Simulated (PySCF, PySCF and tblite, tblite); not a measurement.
# C7H14N2: a path driven as rotation about a bond, and NMR exchange

How fast is rotation about a bond in C7H14N2 (`C/N=C(C)/C=C(\C)NC`), and when do the exchanging lines merge?

Programs: PySCF 2.14.0 with density-fitted response routines of our own, and tblite 0.8.0. All values are computed, except where a source is named. Atoms count from 0 throughout.

## (1) The molecule as given

23 atoms, charge 0, multiplicity 1; geometry from: force field or distance geometry start.

Bonds of the start (Å): C0–H10 1.10, C0–H11 1.10, C0–H9 1.09, C0–N1 1.44, C2–C3 1.51, C2–C4 1.48, C3–H12 1.11, C3–H13 1.09, C3–H14 1.09, C4–C5 1.35, C4–H15 1.09, C5–C6 1.52, C5–N7 1.41, C6–H16 1.10, C6–H17 1.10, C6–H18 1.09, C8–H20 1.09, C8–H21 1.10, C8–H22 1.09, N1–C2 1.31, N7–C8 1.45, N7–H19 1.02.

## (2) GFN2-xTB relaxation, start minimum

Job settings and geometry (Å):

```
{"job": {"xc": "GFN2-xTB", "basis": "xTB", "kind": "relax"}, "charge": 0, "multiplicity": 1}
C     -3.032300     1.245300     0.159500
N     -1.604700     1.070200     0.233200
C     -1.127200    -0.135200     0.393700
C     -1.994700    -1.362800     0.500600
C      0.332300    -0.351600     0.501700
C      1.216200     0.018100    -0.451400
C      0.789900     0.662400    -1.755800
N      2.602500    -0.178600    -0.329100
C      3.319600    -0.422900     0.904500
H     -3.466700     0.735900    -0.706500
H     -3.259800     2.313400     0.044900
H     -3.548300     0.907600     1.073500
H     -2.636000    -1.293700     1.404700
H     -2.612100    -1.478400    -0.386100
H     -1.378700    -2.259000     0.606000
H      0.643600    -0.850400     1.413600
H      0.976000     1.741100    -1.715900
H     -0.266300     0.487400    -1.989300
H      1.360100     0.242500    -2.582100
H      3.134200     0.368400    -0.999900
H      2.970400    -1.332700     1.393200
H      3.188800     0.424400     1.593300
H      4.388300    -0.524400     0.703400
```

Command:

```console
$ OMP_NUM_THREADS=1 python ens_run.py task.json out
```

This one command runs the whole study; its stages follow in the order run.

What it wrote:

```text
step      E/eV     max force
  0    -759.93191    2.154
  1    -759.99040    1.641
  2    -760.02220    0.353
  3    -760.04317    0.373
  4    -760.06218    0.414
  5    -760.06853    0.172
  6    -760.07481    0.181
  7    -760.07875    0.254
  8    -760.08174    0.157
  9    -760.08392    0.106
 10    -760.08649    0.195
 11    -760.08910    0.194
 12    -760.09159    0.138
 13    -760.09399    0.147
 14    -760.09657    0.148
 15    -760.09940    0.165
 16    -760.10228    0.158
 17    -760.10505    0.132
 18    -760.10769    0.128
 19    -760.11027    0.136
 20    -760.11315    0.147
 21    -760.11692    0.158
 22    -760.12208    0.191
 23    -760.12792    0.215
 24    -760.13254    0.170
 25    -760.13585    0.109
 26    -760.13857    0.154
 27    -760.14094    0.174
 28    -760.14333    0.125
 29    -760.14564    0.105
 30    -760.14805    0.137
 31    -760.15098    0.220
 32    -760.15482    0.240
 33    -760.15957    0.177
 34    -760.16496    0.180
 35    -760.17080    0.162
 36    -760.17587    0.229
 37    -760.17963    0.202
 38    -760.18354    0.158
 39    -760.18802    0.185
 40    -760.19225    0.256
 41    -760.19637    0.157
 42    -760.20032    0.111
 43    -760.20494    0.100
 44    -760.20736    0.096
 45    -760.20908    0.079
 46    -760.20995    0.082
 47    -760.21086    0.072
 48    -760.21184    0.059
 49    -760.21299    0.071
 50    -760.21426    0.093
 51    -760.21583    0.097
 52    -760.21777    0.102
 53    -760.22006    0.109
 54    -760.22264    0.133
 55    -760.22545    0.121
 56    -760.22875    0.107
 57    -760.23218    0.123
 58    -760.23576    0.180
 59    -760.23939    0.203
 60    -760.24335    0.173
 61    -760.24733    0.133
 62    -760.25098    0.107
 63    -760.25293    0.174
 64    -760.25606    0.154
 65    -760.25811    0.086
 66    -760.26176    0.117
 67    -760.26341    0.159
 68    -760.26570    0.115
 69    -760.26691    0.080
 70    -760.26776    0.072
 71    -760.26870    0.091
 72    -760.26960    0.081
 73    -760.27027    0.053
 74    -760.27078    0.049
 75    -760.27127    0.081
 76    -760.27178    0.072
 77    -760.27228    0.050
 78    -760.27272    0.052
 79    -760.27321    0.071
 80    -760.27377    0.092
 81    -760.27445    0.066
 82    -760.27530    0.094
 83    -760.27628    0.102
 84    -760.27738    0.102
 85    -760.27850    0.110
 86    -760.27981    0.090
 87    -760.28098    0.100
 88    -760.28229    0.103
 89    -760.28326    0.094
 90    -760.28389    0.050
 91    -760.28418    0.034
 92    -760.28440    0.030
 93    -760.28458    0.034
 94    -760.28474    0.028
 95    -760.28487    0.029
 96    -760.28499    0.024
 97    -760.28512    0.026
 98    -760.28529    0.029
 99    -760.28551    0.039
100    -760.28582    0.045
101    -760.28621    0.040
102    -760.28663    0.047
103    -760.28706    0.053
104    -760.28754    0.075
105    -760.28810    0.084
106    -760.28889    0.064
107    -760.28978    0.070
108    -760.29055    0.074
109    -760.29122    0.065
110    -760.29184    0.053
111    -760.29233    0.054
112    -760.29280    0.042
113    -760.29314    0.031
114    -760.29336    0.024
115    -760.29355    0.033
116    -760.29375    0.046
117    -760.29397    0.045
118    -760.29415    0.028
119    -760.29427    0.022
120    -760.29437    0.022
121    -760.29447    0.030
122    -760.29457    0.023
123    -760.29467    0.017
124    -760.29472    0.021
125    -760.29477    0.022
126    -760.29482    0.013
127    -760.29486    0.011
128    -760.29489    0.014
129    -760.29493    0.014
130    -760.29497    0.013
131    -760.29502    0.012
132    -760.29507    0.019
133    -760.29513    0.024
134    -760.29519    0.016
135    -760.29525    0.016
136    -760.29530    0.016
137    -760.29535    0.021
138    -760.29540    0.027
139    -760.29544    0.020
140    -760.29548    0.014
141    -760.29554    0.013
142    -760.29560    0.020
143    -760.29566    0.017
144    -760.29573    0.018
145    -760.29579    0.016
146    -760.29585    0.016
147    -760.29589    0.018
148    -760.29591    0.010
149    -760.29593    0.009
150    -760.29594    0.007
151    -760.29596    0.008
152    -760.29597    0.008
153    -760.29599    0.009
154    -760.29600    0.008
155    -760.29601    0.010
156    -760.29603    0.008
157    -760.29604    0.007
158    -760.29605    0.008
159    -760.29606    0.008
160    -760.29608    0.007
161    -760.29609    0.008
162    -760.29611    0.007
163    -760.29612    0.006
164    -760.29613    0.007
165    -760.29615    0.009
166    -760.29616    0.010
167    -760.29618    0.012
168    -760.29620    0.011
169    -760.29622    0.007
170    -760.29623    0.008
171    -760.29624    0.007
172    -760.29625    0.006
173    -760.29626    0.004
174    -760.29626    0.004
175    -760.29626    0.005
176    -760.29627    0.004
177    -760.29627    0.005
178    -760.29627    0.004
179    -760.29628    0.003
180    -760.29628    0.003
181    -760.29628    0.003
```

Gain 0.364 eV; displacement 0.82 Å root mean square.

## (3) Relaxed scan, rotation

Job settings and geometry (Å):

```
{"job": {"xc": "GFN2-xTB", "basis": "xTB", "coordinate": [["t", [4, 5, 7, 8], 0.25], ["t", [4, 5, 7, 19], 0.25], ["t", [6, 5, 7, 8], 0.25], ["t", [6, 5, 7, 19], 0.25]], "kind": "drive"}, "charge": 0, "multiplicity": 1}
C     -3.113147     0.803090    -0.468373
N     -1.688155     0.650936    -0.468610
C     -1.117106    -0.204696     0.289955
C     -1.891631    -1.100709     1.231660
C      0.314455    -0.374893     0.305217
C      1.242392     0.274295    -0.437745
C      0.924514     1.344546    -1.432340
N      2.576449    -0.026276    -0.369757
C      3.164334    -0.897760     0.613717
H     -3.628686    -0.118182    -0.763821
H     -3.361117     1.586003    -1.186226
H     -3.498210     1.096204     0.515260
H     -2.467731    -0.491792     1.929266
H     -2.598906    -1.706450     0.664137
H     -1.239451    -1.759890     1.796899
H      0.663657    -1.123737     1.000678
H      1.343250     2.296362    -1.105247
H     -0.154167     1.435923    -1.512812
H      1.354771     1.096285    -2.401562
H      3.194557     0.650733    -0.786987
H      2.736066    -1.898174     0.528800
H      3.004612    -0.537926     1.637344
H      4.234498    -0.966908     0.430626
```

What it wrote:

```text
point  coordinate     E/eV
  0     17.600     -760.26478
  1     32.100     -760.17842
  2     46.900     -760.05405
  3     62.100     -759.92664
  4     77.700     -759.84095
  5     93.400     -759.84023
  6    108.800     -759.90692
  7    124.000     -760.00651
  8    138.900     -760.10666
  9    153.600     -760.17897
 10    168.500     -760.27095
 11    182.900     -760.28791
```

The highest point is number 5, 9.8 kcal/mol above the first.

## (4) Nudged elastic band, leg 1

Changed since step 3:

```diff
@@ -1,2 +1,2 @@
-{"job": {"xc": "GFN2-xTB", "basis": "xTB", "coordinate": [["t", [4, 5, 7, 8], 0.25], ["t", [4, 5, 7, 19], 0.25], ["t", [6, 5, 7, 8], 0.25], ["t", [6, 5, 7, 19], 0.25]], "kind": "drive"}, "charge": 0, "multiplicity": 1}
+{"job": {"xc": "GFN2-xTB", "basis": "xTB", "kind": "neb"}, "charge": 0, "multiplicity": 1}
 C     -3.113147     0.803090    -0.468373
```

What it wrote:

```text
image   E - E0 / eV
  0       0.0000
  1       0.2596
  2       0.4646
  3       0.2971
  4       0.1489
  5       0.0534
  6       0.0019
```

The highest point is number 2, 10.7 kcal/mol above the first.

## (5) Saddle search, leg 1

Job settings and geometry (Å):

```
{"job": {"xc": "GFN2-xTB", "basis": "xTB", "kind": "saddle"}, "charge": 0, "multiplicity": 1}
C     -3.113322     0.753143    -0.531338
N     -1.689983     0.759739    -0.368878
C     -1.121298    -0.017943     0.460838
C     -1.862847    -1.002108     1.334087
C      0.324444     0.011601     0.622134
C      1.242401     0.457876    -0.244253
C      0.962215     1.046686    -1.582593
N      2.646154     0.373401     0.043204
C      3.150534    -0.985417     0.152835
H     -3.482606    -0.216733    -0.882263
H     -3.365943     1.513948    -1.269770
H     -3.631453     0.984033     0.405546
H     -2.517593    -0.468523     2.024056
H     -2.492347    -1.639558     0.712402
H     -1.183451    -1.629102     1.904187
H      0.676843    -0.420030     1.552791
H      1.220929     2.104181    -1.565153
H     -0.089229     0.946802    -1.828940
H      1.594016     0.569107    -2.329272
H      2.857722     0.881176     0.898028
H      2.794812    -1.559288    -0.701715
H      2.840219    -1.508180     1.068903
H      4.239783    -0.954809     0.125162
```

What it wrote:

```text
step      E/eV     max force
  0    -759.83169   0.0427
  1    -759.83242   0.0859
  2    -759.83268   0.0295
  3    -759.83310   0.0370
  4    -759.83325   0.0444
  5    -759.83428   0.0328
  6    -759.83516   0.0767
  7    -759.83480   0.0103
  8    -759.83533   0.0291
  9    -759.83505   0.0047
 10    -759.83533   0.0117
 11    -759.83558   0.0054
 12    -759.83582   0.0268
 13    -759.83570   0.0044
lowest wavenumbers (cm-1): -169.4 43.8 47.1 92.5 102.2 145.7
```

Point group C1; 1 imaginary mode, 169i cm⁻¹, carried by C8, N7, H19, H20. Steps downhill from it reached both ends.

## (6) Saddle search, other pyramid

Job settings and geometry (Å):

```
{"job": {"xc": "GFN2-xTB", "basis": "xTB", "kind": "saddle"}, "charge": 0, "multiplicity": 1}
C     -3.094054     0.692491    -0.581949
N     -1.669632     0.676450    -0.432251
C     -1.109434    -0.051400     0.447905
C     -1.871857    -0.933154     1.408286
C      0.337591    -0.060867     0.582609
C      1.248234     0.441870    -0.263156
C      0.944587     1.150090    -1.536772
N      2.656532     0.319324    -0.016441
C      3.383329     1.574732     0.040691
H     -3.487368    -0.291610    -0.859930
H     -3.335642     1.403512    -1.372123
H     -3.600277     1.001904     0.338869
H     -2.532994    -0.322146     2.024212
H     -2.496958    -1.629662     0.848534
H     -1.208896    -1.498797     2.056262
H      0.698661    -0.558560     1.475418
H      1.031722     2.224750    -1.383262
H     -0.071109     0.935083    -1.852679
H      1.671832     0.860981    -2.292096
H      3.079381    -0.292994    -0.708454
H      2.917195     2.205767     0.796777
H      3.410565     2.134114    -0.905060
H      4.408061     1.364329     0.345693
```

What it wrote:

```text
step      E/eV     max force
  0    -759.80556   0.7693
  1    -759.85023   0.3885
  2    -759.86709   0.0705
  3    -759.86412   0.3673
  4    -759.86783   0.0344
  5    -759.86825   0.0588
  6    -759.86915   0.0473
  7    -759.86941   0.0206
  8    -759.86949   0.0430
  9    -759.86795   0.1132
 10    -759.86953   0.0139
 11    -759.86956   0.0203
 12    -759.86958   0.0055
 13    -759.86958   0.0010
lowest wavenumbers (cm-1): -111.5 50.2 83.7 97.3 103.7 150.9
```

Point group C1; 1 imaginary mode, 112i cm⁻¹, carried by C8, N7, H21, H20. Steps downhill from it reached both ends.

## (7) Shieldings, start: PBE0/pcSseg-1 in tetrahydrofuran

Job settings and geometry (Å):

```
{"job": {"kind": "nmr", "xc": "PBE0", "basis": "pcSseg-1", "solvent": "tetrahydrofuran", "pop": false}, "charge": 0, "multiplicity": 1}
C     -3.113147     0.803090    -0.468373
N     -1.688155     0.650936    -0.468610
C     -1.117106    -0.204696     0.289955
C     -1.891631    -1.100709     1.231660
C      0.314455    -0.374893     0.305217
C      1.242392     0.274295    -0.437745
C      0.924514     1.344546    -1.432340
N      2.576449    -0.026276    -0.369757
C      3.164334    -0.897760     0.613717
H     -3.628686    -0.118182    -0.763821
H     -3.361117     1.586003    -1.186226
H     -3.498210     1.096204     0.515260
H     -2.467731    -0.491792     1.929266
H     -2.598906    -1.706450     0.664137
H     -1.239451    -1.759890     1.796899
H      0.663657    -1.123737     1.000678
H      1.343250     2.296362    -1.105247
H     -0.154167     1.435923    -1.512812
H      1.354771     1.096285    -2.401562
H      3.194557     0.650733    -0.786987
H      2.736066    -1.898174     0.528800
H      3.004612    -0.537926     1.637344
H      4.234498    -0.966908     0.430626
```

What it wrote:

```text
coarse grid: 18408 points
cycle   1  E = -384.0196836890  dE =  1.125e+00  |g| = 5.216e-01  |ddm| = 4.279e+00
cycle   2  E = -383.9876309040  dE =  3.205e-02  |g| = 6.571e-01  |ddm| = 1.429e+00
cycle   3  E = -384.0860649646  dE = -9.843e-02  |g| = 1.582e-01  |ddm| = 8.955e-01
cycle   4  E = -384.0915565755  dE = -5.492e-03  |g| = 3.458e-02  |ddm| = 1.657e-01
cycle   5  E = -384.0918138960  dE = -2.573e-04  |g| = 9.351e-03  |ddm| = 4.515e-02
cycle   6  E = -384.0918307944  dE = -1.690e-05  |g| = 4.203e-03  |ddm| = 1.207e-02
cycle   7  E = -384.0918349367  dE = -4.142e-06  |g| = 8.846e-04  |ddm| = 3.901e-03
final grid: 175648 points
cycle   8  E = -384.1425179930  dE = -7.120e-05  |g| = 9.804e-03  |ddm| = 5.904e-02
cycle   9  E = -384.1425170490  dE =  9.440e-07  |g| = 1.025e-02  |ddm| = 1.898e-02
cycle  10  E = -384.1425421214  dE = -2.507e-05  |g| = 1.378e-03  |ddm| = 8.951e-03
cycle  11  E = -384.1425425454  dE = -4.240e-07  |g| = 3.052e-04  |ddm| = 1.383e-03
cycle  12  E = -384.1425425656  dE = -2.014e-08  |g| = 7.773e-05  |ddm| = 3.242e-04
cycle  13  E = -384.1425425666  dE = -1.057e-09  |g| = 3.559e-05  |ddm| = 1.040e-04
cycle  14  E = -384.1425425669  dE = -2.618e-10  |g| = 8.137e-06  |ddm| = 3.556e-05
converged SCF energy = -384.1425425669

GIAO shielding tensors (ppm)
atom      isotropic    diamagn.    paramagn.     s11        s22        s33       span
  0 C      148.010     245.686     -97.676    131.655    135.690    176.685     45.031
  1 N      -37.660     332.318    -369.978   -360.561    -20.107    267.690    628.251
  2 C       12.648     254.743    -242.095    -89.994      1.878    126.061    216.056
  3 C      164.042     251.866     -87.824    153.211    155.138    183.778     30.567
  4 C       90.957     259.829    -168.872     18.223    107.424    147.223    128.999
  5 C       25.738     258.016    -232.278    -67.784      6.403    138.595    206.379
  6 C      170.902     251.095     -80.193    155.758    166.291    190.656     34.898
  7 N      163.617     327.608    -163.991    108.637    166.398    215.816    107.179
  8 C      155.888     245.065     -89.177    130.967    152.747    183.950     52.983
  9 H       28.590      28.731      -0.142     24.803     27.256     33.709      8.906
 10 H       27.761      28.919      -1.159     23.552     27.755     31.975      8.423
 11 H       28.579      28.801      -0.222     24.833     27.271     33.634      8.801
 12 H       29.614      30.018      -0.404     25.662     28.427     34.752      9.091
 13 H       29.620      29.965      -0.345     25.677     28.406     34.777      9.100
 14 H       29.935      31.761      -1.826     25.666     30.269     33.871      8.205
 15 H       26.889      37.519     -10.630     22.873     24.671     33.123     10.250
 16 H       30.414      31.132      -0.718     26.510     28.493     36.238      9.728
 17 H       25.276      32.277      -7.001     15.548     24.580     35.701     20.153
 18 H       30.399      30.916      -0.517     26.144     28.910     36.143      9.999
 19 H       28.113      34.168      -6.055     19.627     30.146     34.567     14.940
 20 H       28.764      29.836      -1.073     24.998     26.685     34.608      9.610
 21 H       28.977      29.577      -0.600     25.025     26.534     35.372     10.347
 22 H       28.638      26.433       2.205     24.016     26.955     34.943     10.927
```

Run time: 43 s. Hardware: 1 thread of Arm Neoverse V1, shared host; peak memory 1.2 GiB.

In short: HOMO -5.53 eV, LUMO -0.33 eV; dipole 3.21 D.

## (8) Shieldings: PBE0/pcSseg-1 in tetrahydrofuran

Job settings and geometry (Å):

```
{"job": {"kind": "nmr", "xc": "PBE0", "basis": "pcSseg-1", "solvent": "tetrahydrofuran", "pop": false}, "charge": 0, "multiplicity": 1}
C     -3.076024     0.685827    -0.591582
N     -1.649216     0.659831    -0.465434
C     -1.082862    -0.045362     0.430750
C     -1.837289    -0.887165     1.431356
C      0.364673    -0.066889     0.536771
C      1.252438     0.450078    -0.323488
C      0.893442     1.183657    -1.575650
N      2.634227     0.274451    -0.003230
C      3.376579     1.520483     0.097593
H     -3.489500    -0.307188    -0.800193
H     -3.323524     1.351106    -1.419005
H     -3.559205     1.059310     0.317620
H     -2.500891    -0.253230     2.020598
H     -2.459427    -1.612977     0.906449
H     -1.166225    -1.416136     2.100770
H      0.767541    -0.579027     1.399306
H      0.699637     2.232138    -1.353556
H     -0.026341     0.773741    -1.983348
H      1.698085     1.122418    -2.307718
H      3.072308    -0.324601    -0.699264
H      2.903942     2.136359     0.862033
H      3.424301     2.099215    -0.835007
H      4.392803     1.290170     0.415311
```

What it wrote:

```text
coarse grid: 18408 points
cycle   1  E = -384.0054678763  dE =  1.055e+00  |g| = 5.117e-01  |ddm| = 4.248e+00
cycle   2  E = -383.9876377946  dE =  1.783e-02  |g| = 6.068e-01  |ddm| = 1.143e+00
cycle   3  E = -384.0676394067  dE = -8.000e-02  |g| = 1.457e-01  |ddm| = 6.386e-01
cycle   4  E = -384.0720923977  dE = -4.453e-03  |g| = 4.018e-02  |ddm| = 1.418e-01
cycle   5  E = -384.0724486968  dE = -3.563e-04  |g| = 8.001e-03  |ddm| = 4.484e-02
cycle   6  E = -384.0724591338  dE = -1.044e-05  |g| = 3.798e-03  |ddm| = 1.007e-02
cycle   7  E = -384.0724622730  dE = -3.139e-06  |g| = 7.633e-04  |ddm| = 3.571e-03
final grid: 175648 points
cycle   8  E = -384.1229789323  dE = -6.456e-05  |g| = 9.515e-03  |ddm| = 5.658e-02
cycle   9  E = -384.1229763376  dE =  2.595e-06  |g| = 1.022e-02  |ddm| = 1.904e-02
cycle  10  E = -384.1230016532  dE = -2.532e-05  |g| = 1.567e-03  |ddm| = 9.270e-03
cycle  11  E = -384.1230022458  dE = -5.926e-07  |g| = 2.555e-04  |ddm| = 1.517e-03
cycle  12  E = -384.1230022596  dE = -1.379e-08  |g| = 9.703e-05  |ddm| = 2.876e-04
cycle  13  E = -384.1230022614  dE = -1.838e-09  |g| = 3.413e-05  |ddm| = 1.218e-04
cycle  14  E = -384.1230022617  dE = -2.235e-10  |g| = 1.132e-05  |ddm| = 3.576e-05
converged SCF energy = -384.1230022617

GIAO shielding tensors (ppm)
atom      isotropic    diamagn.    paramagn.     s11        s22        s33       span
  0 C      146.423     246.748    -100.325    129.350    135.201    174.718     45.368
  1 N      -99.848     332.864    -432.712   -491.828    -80.417    272.702    764.531
  2 C       10.721     257.200    -246.478    -96.232      1.872    126.524    222.755
  3 C      165.148     252.036     -86.888    152.938    158.497    184.008     31.069
  4 C       54.519     256.093    -201.575    -40.777     85.963    118.371    159.148
  5 C       18.197     260.233    -242.036    -90.104     17.301    127.395    217.499
  6 C      162.748     250.700     -87.952    143.514    163.791    180.938     37.424
  7 N      192.945     323.378    -130.433    146.915    186.102    245.817     98.902
  8 C      149.538     243.410     -93.872    129.083    135.335    184.197     55.114
  9 H       28.515      29.201      -0.686     24.838     27.336     33.372      8.534
 10 H       27.398      28.995      -1.597     23.285     27.728     31.182      7.897
 11 H       28.466      28.777      -0.311     24.773     27.398     33.228      8.455
 12 H       29.614      29.745      -0.130     25.599     28.397     34.848      9.249
 13 H       29.641      30.346      -0.704     25.628     28.521     34.776      9.148
 14 H       29.707      31.710      -2.003     25.465     29.753     33.904      8.439
 15 H       25.123      35.813     -10.691     21.954     22.565     30.849      8.895
 16 H       29.684      31.639      -1.956     26.379     27.692     34.980      8.602
 17 H       27.846      33.432      -5.586     22.213     28.131     33.194     10.981
 18 H       30.075      31.410      -1.335     25.562     29.831     34.833      9.270
 19 H       30.080      34.059      -3.979     22.683     28.855     38.703     16.020
 20 H       29.599      29.215       0.384     25.900     27.811     35.086      9.185
 21 H       28.722      27.995       0.727     24.034     27.878     34.253     10.219
 22 H       28.774      26.557       2.217     24.436     26.620     35.266     10.830
```

Wall time 40 s (1 thread of Arm Neoverse V1, shared host); peak memory 1.2 GiB.

This run: HOMO -6.57 eV, LUMO -0.88 eV; dipole 0.57 D.

[end of part 1 of 2]
